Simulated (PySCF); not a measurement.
# CHF₃W: NMR shieldings, spin-spin couplings, relativistic core levels, part 2 of 2

PySCF 2.14.0. Atoms count from 0. The steps go on from the part before.

## Step 6: NMR shieldings: PBE/pcJ-1 W:dyall-v2z, non-relativistic

What the job is given:

```
{"job": {"kind": "hnmr", "xc": "PBE", "basis": {"default": "pcJ-1", "W": "dyall-v2z"}, "rel": "nr"}, "charge": 0, "multiplicity": 1}
W      0.021924    -0.015463    -0.549110
C     -0.016244    -0.021021     1.181644
H     -0.040823    -0.020968     2.273573
F      1.843956     0.008298    -0.952359
F     -0.889969     1.548387    -1.005059
F     -0.855714    -1.595254    -1.017969
```

Level: PBE/pcJ-1 W:dyall-v2z GIAO NMR shielding, non-relativistic, Gaussian nuclei, gas phase.

The log of the run:

```text
non-relativistic SCF
coarse grid: 32488 points
cycle   1  E = -15624.0457774714  dE = -2.111e+03  |g| = 3.117e+01  |ddm| = 6.803e+00
cycle   2  E = -15599.1466885457  dE =  2.490e+01  |g| = 2.271e+01  |ddm| = 1.787e+01
cycle   3  E = -15392.9150298439  dE =  2.062e+02  |g| = 3.949e+01  |ddm| = 9.611e+01
cycle   4  E = -15626.8050843610  dE = -2.339e+02  |g| = 5.535e+00  |ddm| = 1.013e+02
cycle   5  E = -15609.7330373114  dE =  1.707e+01  |g| = 1.013e+01  |ddm| = 1.451e+01
cycle   6  E = -15627.9886995268  dE = -1.826e+01  |g| = 1.947e+00  |ddm| = 1.395e+01
cycle   7  E = -15625.1763616687  dE =  2.812e+00  |g| = 4.324e+00  |ddm| = 3.243e+00
cycle   8  E = -15628.6999305530  dE = -3.524e+00  |g| = 1.162e+00  |ddm| = 2.077e+00
cycle   9  E = -15628.8012486534  dE = -1.013e-01  |g| = 1.162e+00  |ddm| = 1.120e+00
cycle  10  E = -15629.0237141419  dE = -2.225e-01  |g| = 1.684e-01  |ddm| = 5.288e-01
cycle  11  E = -15629.0254413834  dE = -1.727e-03  |g| = 1.408e-01  |ddm| = 1.430e-01
cycle  12  E = -15629.0279495523  dE = -2.508e-03  |g| = 7.869e-02  |ddm| = 9.310e-02
cycle  13  E = -15629.0288109640  dE = -8.614e-04  |g| = 1.605e-02  |ddm| = 4.496e-02
cycle  14  E = -15629.0288534221  dE = -4.246e-05  |g| = 3.731e-03  |ddm| = 1.062e-02
cycle  15  E = -15629.0288560167  dE = -2.595e-06  |g| = 7.174e-04  |ddm| = 1.924e-03
final grid: 66984 points
cycle  16  E = -15629.0287508377  dE =  9.601e-07  |g| = 4.596e-03  |ddm| = 2.874e-03
cycle  17  E = -15629.0287073367  dE =  4.350e-05  |g| = 1.493e-02  |ddm| = 1.010e-02
cycle  18  E = -15629.0287500158  dE = -4.268e-05  |g| = 3.762e-03  |ddm| = 1.022e-02
cycle  19  E = -15629.0287511614  dE = -1.146e-06  |g| = 2.979e-03  |ddm| = 2.719e-03
cycle  20  E = -15629.0287525477  dE = -1.386e-06  |g| = 3.395e-04  |ddm| = 1.461e-03
cycle  21  E = -15629.0287525721  dE = -2.445e-08  |g| = 1.555e-05  |ddm| = 2.354e-04
cycle  22  E = -15629.0287525721  dE =  0.000e+00  |g| = 1.022e-05  |ddm| = 1.100e-05
converged SCF energy = -15629.0287525721
check of the scalar solution
cycle   1  E = -15629.0287525722  dE = -1.563e+04  |FDS-SDF| = 1.022e-05
cycle   2  E = -15629.0287525719  dE =  2.510e-10  |FDS-SDF| = 3.270e-05
converged, E = -15629.0287525719

Field gradients (au) and densities at the nuclei (bohr^-3)
atom        Vxx        Vyy        Vzz        centre      nuclear mean
  0 W      0.7609     0.8016    -1.5625     286061.750     284423.758
  1 C      0.1048     0.1062    -0.2110        126.025        126.023
  2 H     -0.1540    -0.1540     0.3080          0.455          0.455
  3 F      0.0515     0.8701    -0.9215        445.506        445.480
  4 F      0.0511     0.8702    -0.9213        445.506        445.480
  5 F      0.0507     0.8702    -0.9209        445.506        445.479

Core orbital energies (eV)
atom   shell        mean    spread
  0 W  1s       -63745.508   0.000
  0 W  2s       -10478.035   0.000
  0 W  3s        -2392.353   0.000
  0 W  4s         -479.177   0.000
  0 W  5s          -65.270   0.000
  0 W  2p       -10043.994   0.062
  0 W  3p        -2191.066   0.084
  0 W  4p         -395.051   0.188
  0 W  5p          -41.274   0.278
  0 W  3d        -1815.626   0.073
  0 W  4d         -241.730   0.171
  0 W  4f          -41.901   0.232

Shielding tensors (ppm)
atom      isotropic    diamagn.    paramagn.     s11        s22        s33       span
  0 W       285.45     8724.57    -8439.13    -317.90    -313.15    1487.39    1805.28
  1 C      -114.00      259.79     -373.79    -220.84    -220.28      99.12     319.96
  2 H        25.00       28.93       -3.93      23.52      23.52      27.95       4.43
  3 F        45.49      479.77     -434.27    -395.31      35.15     496.64     891.95
  4 F        45.49      479.77     -434.28    -395.77      35.79     496.44     892.20
  5 F        45.38      479.77     -434.39    -395.49      35.88     495.76     891.25
```

Run time: 52 s. Hardware: 1 thread of AMD EPYC, shared host; peak memory 1.1 GiB.

## Step 7: Spin-spin couplings: PBE/pcJ-1 W:dyall-v2z, non-relativistic

What the job is given:

```
{"job": {"kind": "hj", "xc": "PBE", "basis": {"default": "pcJ-1", "W": "dyall-v2z"}, "rel": "nr", "atoms": [0]}, "charge": 0, "multiplicity": 1}
W      0.021924    -0.015463    -0.549110
C     -0.016244    -0.021021     1.181644
H     -0.040823    -0.020968     2.273573
F      1.843956     0.008298    -0.952359
F     -0.889969     1.548387    -1.005059
F     -0.855714    -1.595254    -1.017969
```

Method: PBE/pcJ-1 W:dyall-v2z indirect spin-spin coupling, non-relativistic, Gaussian nuclei, gas phase.

The log of the run:

```text
non-relativistic SCF
coarse grid: 32488 points
cycle   1  E = -15624.0457774714  dE = -2.111e+03  |g| = 3.117e+01  |ddm| = 6.803e+00
cycle   2  E = -15599.1466885457  dE =  2.490e+01  |g| = 2.271e+01  |ddm| = 1.787e+01
cycle   3  E = -15392.9150298439  dE =  2.062e+02  |g| = 3.949e+01  |ddm| = 9.611e+01
cycle   4  E = -15626.8050843610  dE = -2.339e+02  |g| = 5.535e+00  |ddm| = 1.013e+02
cycle   5  E = -15609.7330373114  dE =  1.707e+01  |g| = 1.013e+01  |ddm| = 1.451e+01
cycle   6  E = -15627.9886995268  dE = -1.826e+01  |g| = 1.947e+00  |ddm| = 1.395e+01
cycle   7  E = -15625.1763616687  dE =  2.812e+00  |g| = 4.324e+00  |ddm| = 3.243e+00
cycle   8  E = -15628.6999305530  dE = -3.524e+00  |g| = 1.162e+00  |ddm| = 2.077e+00
cycle   9  E = -15628.8012486534  dE = -1.013e-01  |g| = 1.162e+00  |ddm| = 1.120e+00
cycle  10  E = -15629.0237141419  dE = -2.225e-01  |g| = 1.684e-01  |ddm| = 5.288e-01
cycle  11  E = -15629.0254413834  dE = -1.727e-03  |g| = 1.408e-01  |ddm| = 1.430e-01
cycle  12  E = -15629.0279495523  dE = -2.508e-03  |g| = 7.869e-02  |ddm| = 9.310e-02
cycle  13  E = -15629.0288109640  dE = -8.614e-04  |g| = 1.605e-02  |ddm| = 4.496e-02
cycle  14  E = -15629.0288534221  dE = -4.246e-05  |g| = 3.731e-03  |ddm| = 1.062e-02
cycle  15  E = -15629.0288560167  dE = -2.595e-06  |g| = 7.174e-04  |ddm| = 1.924e-03
final grid: 66984 points
cycle  16  E = -15629.0287508377  dE =  9.601e-07  |g| = 4.596e-03  |ddm| = 2.874e-03
cycle  17  E = -15629.0287073367  dE =  4.350e-05  |g| = 1.493e-02  |ddm| = 1.010e-02
cycle  18  E = -15629.0287500158  dE = -4.268e-05  |g| = 3.762e-03  |ddm| = 1.022e-02
cycle  19  E = -15629.0287511614  dE = -1.146e-06  |g| = 2.979e-03  |ddm| = 2.719e-03
cycle  20  E = -15629.0287525477  dE = -1.386e-06  |g| = 3.395e-04  |ddm| = 1.461e-03
cycle  21  E = -15629.0287525721  dE = -2.445e-08  |g| = 1.555e-05  |ddm| = 2.354e-04
cycle  22  E = -15629.0287525721  dE =  0.000e+00  |g| = 1.022e-05  |ddm| = 1.100e-05
converged SCF energy = -15629.0287525721
two-component SCF
cycle   1  E = -15629.0287525721  dE = -1.563e+04  |FDS-SDF| = 1.022e-05
cycle   2  E = -15629.0287525719  dE =  2.401e-10  |FDS-SDF| = 3.270e-05
converged, E = -15629.0287525719

Indirect spin-spin couplings
  i        j     bonds      J/Hz   K/1e19 T2/J   anisotropy/Hz
  0 183W    1  13C    1      120.60      946.57        61.7
  0 183W    2   1H    2       21.79       43.02         6.5
  0 183W    3  19F    1       73.55      154.24       648.0
  0 183W    4  19F    1       72.77      152.60       647.7
  0 183W    5  19F    1       72.31      151.65       647.1
```

It took 50 s on 1 thread of AMD EPYC, shared host; peak memory 1 GiB.

## Step 8: NMR shieldings: PBE/pcJ-1 W:dyall-v2z, spin-free

What the job is given:

```
{"job": {"kind": "hnmr", "xc": "PBE", "basis": {"default": "pcJ-1", "W": "dyall-v2z"}, "rel": "sf"}, "charge": 0, "multiplicity": 1}
W      0.021924    -0.015463    -0.549110
C     -0.016244    -0.021021     1.181644
H     -0.040823    -0.020968     2.273573
F      1.843956     0.008298    -0.952359
F     -0.889969     1.548387    -1.005059
F     -0.855714    -1.595254    -1.017969
```

Level: PBE/pcJ-1 W:dyall-v2z GIAO NMR shielding, spin-free X2C, Gaussian nuclei, gas phase.

The log of the run:

```text
spin-free SCF
coarse grid: 32488 points
cycle   1  E = -16480.3548469969  dE =  9.077e-01  |g| = 3.753e+00  |ddm| = 2.536e+00
cycle   2  E = -16462.7789509728  dE =  1.758e+01  |g| = 1.208e+01  |ddm| = 1.582e+01
cycle   3  E = -16481.4120260405  dE = -1.863e+01  |g| = 2.126e+00  |ddm| = 1.344e+01
cycle   4  E = -16481.8091460506  dE = -3.971e-01  |g| = 1.261e+00  |ddm| = 1.944e+00
cycle   5  E = -16481.9845344419  dE = -1.754e-01  |g| = 1.005e+00  |ddm| = 1.360e+00
cycle   6  E = -16482.1697341877  dE = -1.852e-01  |g| = 4.460e-01  |ddm| = 4.408e-01
cycle   7  E = -16482.2070067759  dE = -3.727e-02  |g| = 1.020e-01  |ddm| = 3.118e-01
cycle   8  E = -16482.2088571405  dE = -1.850e-03  |g| = 3.515e-02  |ddm| = 9.515e-02
cycle   9  E = -16482.2089636600  dE = -1.065e-04  |g| = 2.488e-02  |ddm| = 2.615e-02
cycle  10  E = -16482.2090636258  dE = -9.997e-05  |g| = 5.060e-03  |ddm| = 1.393e-02
cycle  11  E = -16482.2090676485  dE = -4.023e-06  |g| = 2.771e-03  |ddm| = 2.557e-03
final grid: 66984 points
cycle  12  E = -16482.2098883129  dE = -5.353e-05  |g| = 6.870e-02  |ddm| = 1.051e-02
cycle  13  E = -16482.2088015175  dE =  1.087e-03  |g| = 7.577e-02  |ddm| = 5.366e-02
cycle  14  E = -16482.2061898238  dE =  2.612e-03  |g| = 1.383e-01  |ddm| = 1.264e-01
cycle  15  E = -16482.2099300897  dE = -3.740e-03  |g| = 1.208e-03  |ddm| = 8.094e-02
cycle  16  E = -16482.2099302217  dE = -1.320e-07  |g| = 8.834e-04  |ddm| = 1.263e-03
cycle  17  E = -16482.2099303309  dE = -1.092e-07  |g| = 4.257e-04  |ddm| = 5.807e-04
cycle  18  E = -16482.2099303626  dE = -3.163e-08  |g| = 7.602e-05  |ddm| = 3.110e-04
cycle  19  E = -16482.2099303636  dE = -1.004e-09  |g| = 1.539e-05  |ddm| = 4.646e-05
converged SCF energy = -16482.2099303636
check of the scalar solution
cycle   1  E = -16482.2099303635  dE = -1.648e+04  |FDS-SDF| = 1.539e-05
cycle   2  E = -16482.2099303632  dE =  3.638e-10  |FDS-SDF| = 4.640e-05
converged, E = -16482.2099303632

Field gradients (au) and densities at the nuclei (bohr^-3)
atom        Vxx        Vyy        Vzz        centre      nuclear mean
  0 W      1.0142     1.0666    -2.0808    1423153.255    1319079.795
  1 C      0.0993     0.1007    -0.2000        126.542        126.540
  2 H     -0.1541    -0.1542     0.3083          0.456          0.456
  3 F      0.0108     0.9419    -0.9527        450.294        450.274
  4 F      0.0106     0.9421    -0.9527        450.294        450.274
  5 F      0.0107     0.9414    -0.9521        450.293        450.274
without picture change
  0 W                           -0.8275                   3653698.737

Core orbital energies (eV)
atom   shell        mean    spread
  0 W  1s       -69258.348   0.000
  0 W  2s       -11953.878   0.000
  0 W  3s        -2754.639   0.000
  0 W  4s         -569.283   0.000
  0 W  5s          -80.243   0.000
  0 W  2p       -10490.935   0.054
  0 W  3p        -2318.944   0.084
  0 W  4p         -425.575   0.214
  0 W  5p          -45.005   0.428
  0 W  3d        -1800.719   0.073
  0 W  4d         -239.126   0.206
  0 W  4f          -34.542   0.288

Shielding tensors (ppm)
atom      isotropic    diamagn.    paramagn.     s11        s22        s33       span
  0 W       768.52     8894.29    -8125.77      70.58      76.78    2158.21    2087.63
  1 C       -74.34      253.58     -327.92    -175.85    -175.46     128.30     304.15
  2 H        26.16       28.12       -1.96      24.01      24.01      30.45       6.45
  3 F        85.39      479.77     -394.37    -321.36      63.00     514.54     835.89
  4 F        85.34      479.77     -394.43    -321.78      63.45     514.35     836.12
  5 F        85.23      479.77     -394.54    -321.48      63.49     513.67     835.15
```

Run time: 67 s. Hardware: 1 thread of AMD EPYC, shared host; peak memory 1.2 GiB.

## Step 9: Spin-spin couplings: PBE/pcJ-1 W:dyall-v2z, spin-free

What the job is given:

```
{"job": {"kind": "hj", "xc": "PBE", "basis": {"default": "pcJ-1", "W": "dyall-v2z"}, "rel": "sf", "atoms": [0]}, "charge": 0, "multiplicity": 1}
W      0.021924    -0.015463    -0.549110
C     -0.016244    -0.021021     1.181644
H     -0.040823    -0.020968     2.273573
F      1.843956     0.008298    -0.952359
F     -0.889969     1.548387    -1.005059
F     -0.855714    -1.595254    -1.017969
```

With the program's defaults for keys left out, this is: PBE/pcJ-1 W:dyall-v2z indirect spin-spin coupling, X2C without spin-orbit coupling, Gaussian nuclei, gas phase.

The log of the run:

```text
spin-free SCF
coarse grid: 32488 points
cycle   1  E = -16480.3548469969  dE =  9.077e-01  |g| = 3.753e+00  |ddm| = 2.536e+00
cycle   2  E = -16462.7789509728  dE =  1.758e+01  |g| = 1.208e+01  |ddm| = 1.582e+01
cycle   3  E = -16481.4120260405  dE = -1.863e+01  |g| = 2.126e+00  |ddm| = 1.344e+01
cycle   4  E = -16481.8091460506  dE = -3.971e-01  |g| = 1.261e+00  |ddm| = 1.944e+00
cycle   5  E = -16481.9845344419  dE = -1.754e-01  |g| = 1.005e+00  |ddm| = 1.360e+00
cycle   6  E = -16482.1697341877  dE = -1.852e-01  |g| = 4.460e-01  |ddm| = 4.408e-01
cycle   7  E = -16482.2070067759  dE = -3.727e-02  |g| = 1.020e-01  |ddm| = 3.118e-01
cycle   8  E = -16482.2088571405  dE = -1.850e-03  |g| = 3.515e-02  |ddm| = 9.515e-02
cycle   9  E = -16482.2089636600  dE = -1.065e-04  |g| = 2.488e-02  |ddm| = 2.615e-02
cycle  10  E = -16482.2090636258  dE = -9.997e-05  |g| = 5.060e-03  |ddm| = 1.393e-02
cycle  11  E = -16482.2090676485  dE = -4.023e-06  |g| = 2.771e-03  |ddm| = 2.557e-03
final grid: 66984 points
cycle  12  E = -16482.2098883129  dE = -5.353e-05  |g| = 6.870e-02  |ddm| = 1.051e-02
cycle  13  E = -16482.2088015175  dE =  1.087e-03  |g| = 7.577e-02  |ddm| = 5.366e-02
cycle  14  E = -16482.2061898238  dE =  2.612e-03  |g| = 1.383e-01  |ddm| = 1.264e-01
cycle  15  E = -16482.2099300897  dE = -3.740e-03  |g| = 1.208e-03  |ddm| = 8.094e-02
cycle  16  E = -16482.2099302217  dE = -1.320e-07  |g| = 8.834e-04  |ddm| = 1.263e-03
cycle  17  E = -16482.2099303309  dE = -1.092e-07  |g| = 4.257e-04  |ddm| = 5.807e-04
cycle  18  E = -16482.2099303626  dE = -3.163e-08  |g| = 7.602e-05  |ddm| = 3.110e-04
cycle  19  E = -16482.2099303636  dE = -1.004e-09  |g| = 1.539e-05  |ddm| = 4.646e-05
converged SCF energy = -16482.2099303636
two-component SCF
cycle   1  E = -16482.2099303634  dE = -1.648e+04  |FDS-SDF| = 1.539e-05
cycle   2  E = -16482.2099303631  dE =  3.492e-10  |FDS-SDF| = 4.640e-05
converged, E = -16482.2099303631

Indirect spin-spin couplings
  i        j     bonds      J/Hz   K/1e19 T2/J   anisotropy/Hz
  0 183W    1  13C    1      343.81     2698.49        64.7
  0 183W    2   1H    2       72.72      143.55        10.3
  0 183W    3  19F    1     -116.12     -243.51      1059.9
  0 183W    4  19F    1     -117.16     -245.69      1059.5
  0 183W    5  19F    1     -117.71     -246.84      1058.3
```

Run time: 99 s. Hardware: 1 thread of AMD EPYC, shared host; peak memory 1.1 GiB.

## Step 10: NMR shieldings: GIAO PBE/pcJ-1 W:def2-TZVP (core potentials), core potentials from Rb on, else non-relativistic

What the job is given:

```
{"job": {"kind": "hnmr", "xc": "PBE", "basis": {"default": "pcJ-1", "W": "def2-TZVP"}, "rel": "ecp", "pop": false}, "charge": 0, "multiplicity": 1}
W      0.021924    -0.015463    -0.549110
C     -0.016244    -0.021021     1.181644
H     -0.040823    -0.020968     2.273573
F      1.843956     0.008298    -0.952359
F     -0.889969     1.548387    -1.005059
F     -0.855714    -1.595254    -1.017969
```

Level: GIAO PBE/pcJ-1 W:def2-TZVP NMR shielding, scalar-relativistic core potentials on the heavy atoms, no spin-orbit coupling, gas phase.

The log of the run:

```text
coarse grid: 32488 points
cycle   1  E = -404.5843930398  dE = -1.960e+01  |g| = 1.725e+00  |ddm| = 8.510e+00
cycle   2  E = -398.1519926523  dE =  6.432e+00  |g| = 5.679e+00  |ddm| = 4.306e+00
cycle   3  E = -405.1208451813  dE = -6.969e+00  |g| = 5.136e-01  |ddm| = 3.585e+00
cycle   4  E = -405.1358698869  dE = -1.502e-02  |g| = 4.622e-01  |ddm| = 6.475e-01
cycle   5  E = -405.1617676180  dE = -2.590e-02  |g| = 3.017e-01  |ddm| = 3.789e-01
cycle   6  E = -405.1830779566  dE = -2.131e-02  |g| = 2.890e-02  |ddm| = 2.004e-01
cycle   7  E = -405.1831394163  dE = -6.146e-05  |g| = 2.216e-02  |ddm| = 2.843e-02
cycle   8  E = -405.1832487884  dE = -1.094e-04  |g| = 5.417e-03  |ddm| = 1.050e-02
cycle   9  E = -405.1832535750  dE = -4.787e-06  |g| = 2.993e-03  |ddm| = 1.996e-03
final grid: 66984 points
cycle  10  E = -405.1831881724  dE =  4.833e-05  |g| = 1.458e-02  |ddm| = 1.046e-02
cycle  11  E = -405.1819517085  dE =  1.236e-03  |g| = 7.316e-02  |ddm| = 5.196e-02
cycle  12  E = -405.1832374523  dE = -1.286e-03  |g| = 3.084e-03  |ddm| = 4.361e-02
cycle  13  E = -405.1832390120  dE = -1.560e-06  |g| = 8.517e-05  |ddm| = 1.479e-03
cycle  14  E = -405.1832390137  dE = -1.717e-09  |g| = 1.703e-05  |ddm| = 6.152e-05
cycle  15  E = -405.1832390138  dE = -5.025e-11  |g| = 5.979e-06  |ddm| = 1.332e-05
converged SCF energy = -405.1832390138

GIAO shielding tensors (ppm)
atom      isotropic    diamagn.    paramagn.     s11        s22        s33       span
  0 W          nan         nan         nan        nan        nan        nan        nan
  1 C      -75.374     259.073    -334.448   -172.422   -172.014    118.313    290.735
  2 H       26.253      29.579      -3.326     25.088     25.093     28.577      3.490
  3 F       84.740     470.473    -385.733   -316.063     61.675    508.607    824.670
  4 F       84.717     470.513    -385.795   -316.500     62.179    508.473    824.972
  5 F       84.624     470.490    -385.866   -316.203     62.272    507.802    824.005
```

It took 38 s on 1 thread of AMD EPYC, shared host; peak memory 1.1 GiB.

An atom whose core is replaced by a potential has no meaningful shielding, so its row holds no numbers.

## Step 11: Shieldings side by side

```
                                                                                                     run      W0     F3     F4     F5      C1    H2     time
                                                               step 3, PBE/pcJ-1 W:dyall-v2z, spin–orbit  4169.7  106.0  105.9  105.8  -101.2  25.2  3.3 min
                                                         step 6, PBE/pcJ-1 W:dyall-v2z, non-relativistic   285.4   45.5   45.5   45.4  -114.0  25.0     52 s
                                                                step 8, PBE/pcJ-1 W:dyall-v2z, spin-free   768.5   85.4   85.3   85.2   -74.3  26.2     67 s
step 10, GIAO PBE/pcJ-1 W:def2-TZVP (core potentials), core potentials from Rb on, else non-relativistic       –   84.7   84.7   84.6   -75.4  26.3     38 s
```

## Step 12: Results

The summary covers parts 1 to 2.

```
                                                                                                             quantity                                                            value
                                                                                                          point group                                                              C3v
                                                                                 rotational constants (main isotopes)                                             3.40, 3.39, 2.70 GHz
                                          energy from spin-orbit coupling (step 3, PBE/pcJ-1 W:dyall-v2z, spin–orbit)                                                      -11.9771 Eh
                                                               shieldings (step 3, PBE/pcJ-1 W:dyall-v2z, spin–orbit)  W0 4169.7, C1 -101.2, H2 25.2, F3 106.0, F4 105.9, F5 105.8 ppm
                                                                                surface potential, least and greatest                                               -0.63 V and 3.05 V
                                          energy from spin-orbit coupling (step 4, PBE/pcJ-1 W:dyall-v2z, spin–orbit)                                                      -11.9771 Eh
                                                 largest reduced coupling (step 4, PBE/pcJ-1 W:dyall-v2z, spin–orbit)                          W0–C1: J = 335.6 Hz, K = 2634·10¹⁹ T²/J
                                                  W0 4f7/2 binding energy (step 5, PBE/pcJ-1 W:dyall-v2z, spin–orbit)                                           42.4 eV, 4f5/2 44.6 eV
                                                  W0 4d5/2 binding energy (step 5, PBE/pcJ-1 W:dyall-v2z, spin–orbit)                                         243.8 eV, 4d3/2 256.4 eV
                                          energy from spin-orbit coupling (step 5, PBE/pcJ-1 W:dyall-v2z, spin–orbit)                                                      -11.9771 Eh
                                                         shieldings (step 6, PBE/pcJ-1 W:dyall-v2z, non-relativistic)      W0 285.4, C1 -114.0, H2 25.0, F3 45.5, F4 45.5, F5 45.4 ppm
                                           largest reduced coupling (step 7, PBE/pcJ-1 W:dyall-v2z, non-relativistic)                           W0–C1: J = 120.6 Hz, K = 947·10¹⁹ T²/J
                                                                shieldings (step 8, PBE/pcJ-1 W:dyall-v2z, spin-free)       W0 768.5, C1 -74.3, H2 26.2, F3 85.4, F4 85.3, F5 85.2 ppm
                                                  largest reduced coupling (step 9, PBE/pcJ-1 W:dyall-v2z, spin-free)                          W0–C1: J = 343.8 Hz, K = 2698·10¹⁹ T²/J
shieldings (step 10, GIAO PBE/pcJ-1 W:def2-TZVP (core potentials), core potentials from Rb on, else non-relativistic)                 C1 -75.4, H2 26.3, F3 84.7, F4 84.7, F5 84.6 ppm
```

The start was shaken at random, so part of the energy gained undoes that. The optimisation took 12 steps and gained 3.896 eV; among the close pairs (by a distance rule), W0–C1 changed most, from 1.962 to 1.731 Å. In step 3, W0 has the widest tensor, 2179 ppm. Couplings to heavy atoms from non-relativistic runs lack large relativistic terms. The steps not marked spin–orbit leave spin-orbit coupling out. W0 moves most between the runs, by 3884 ppm; the labels say what changes from run to run.
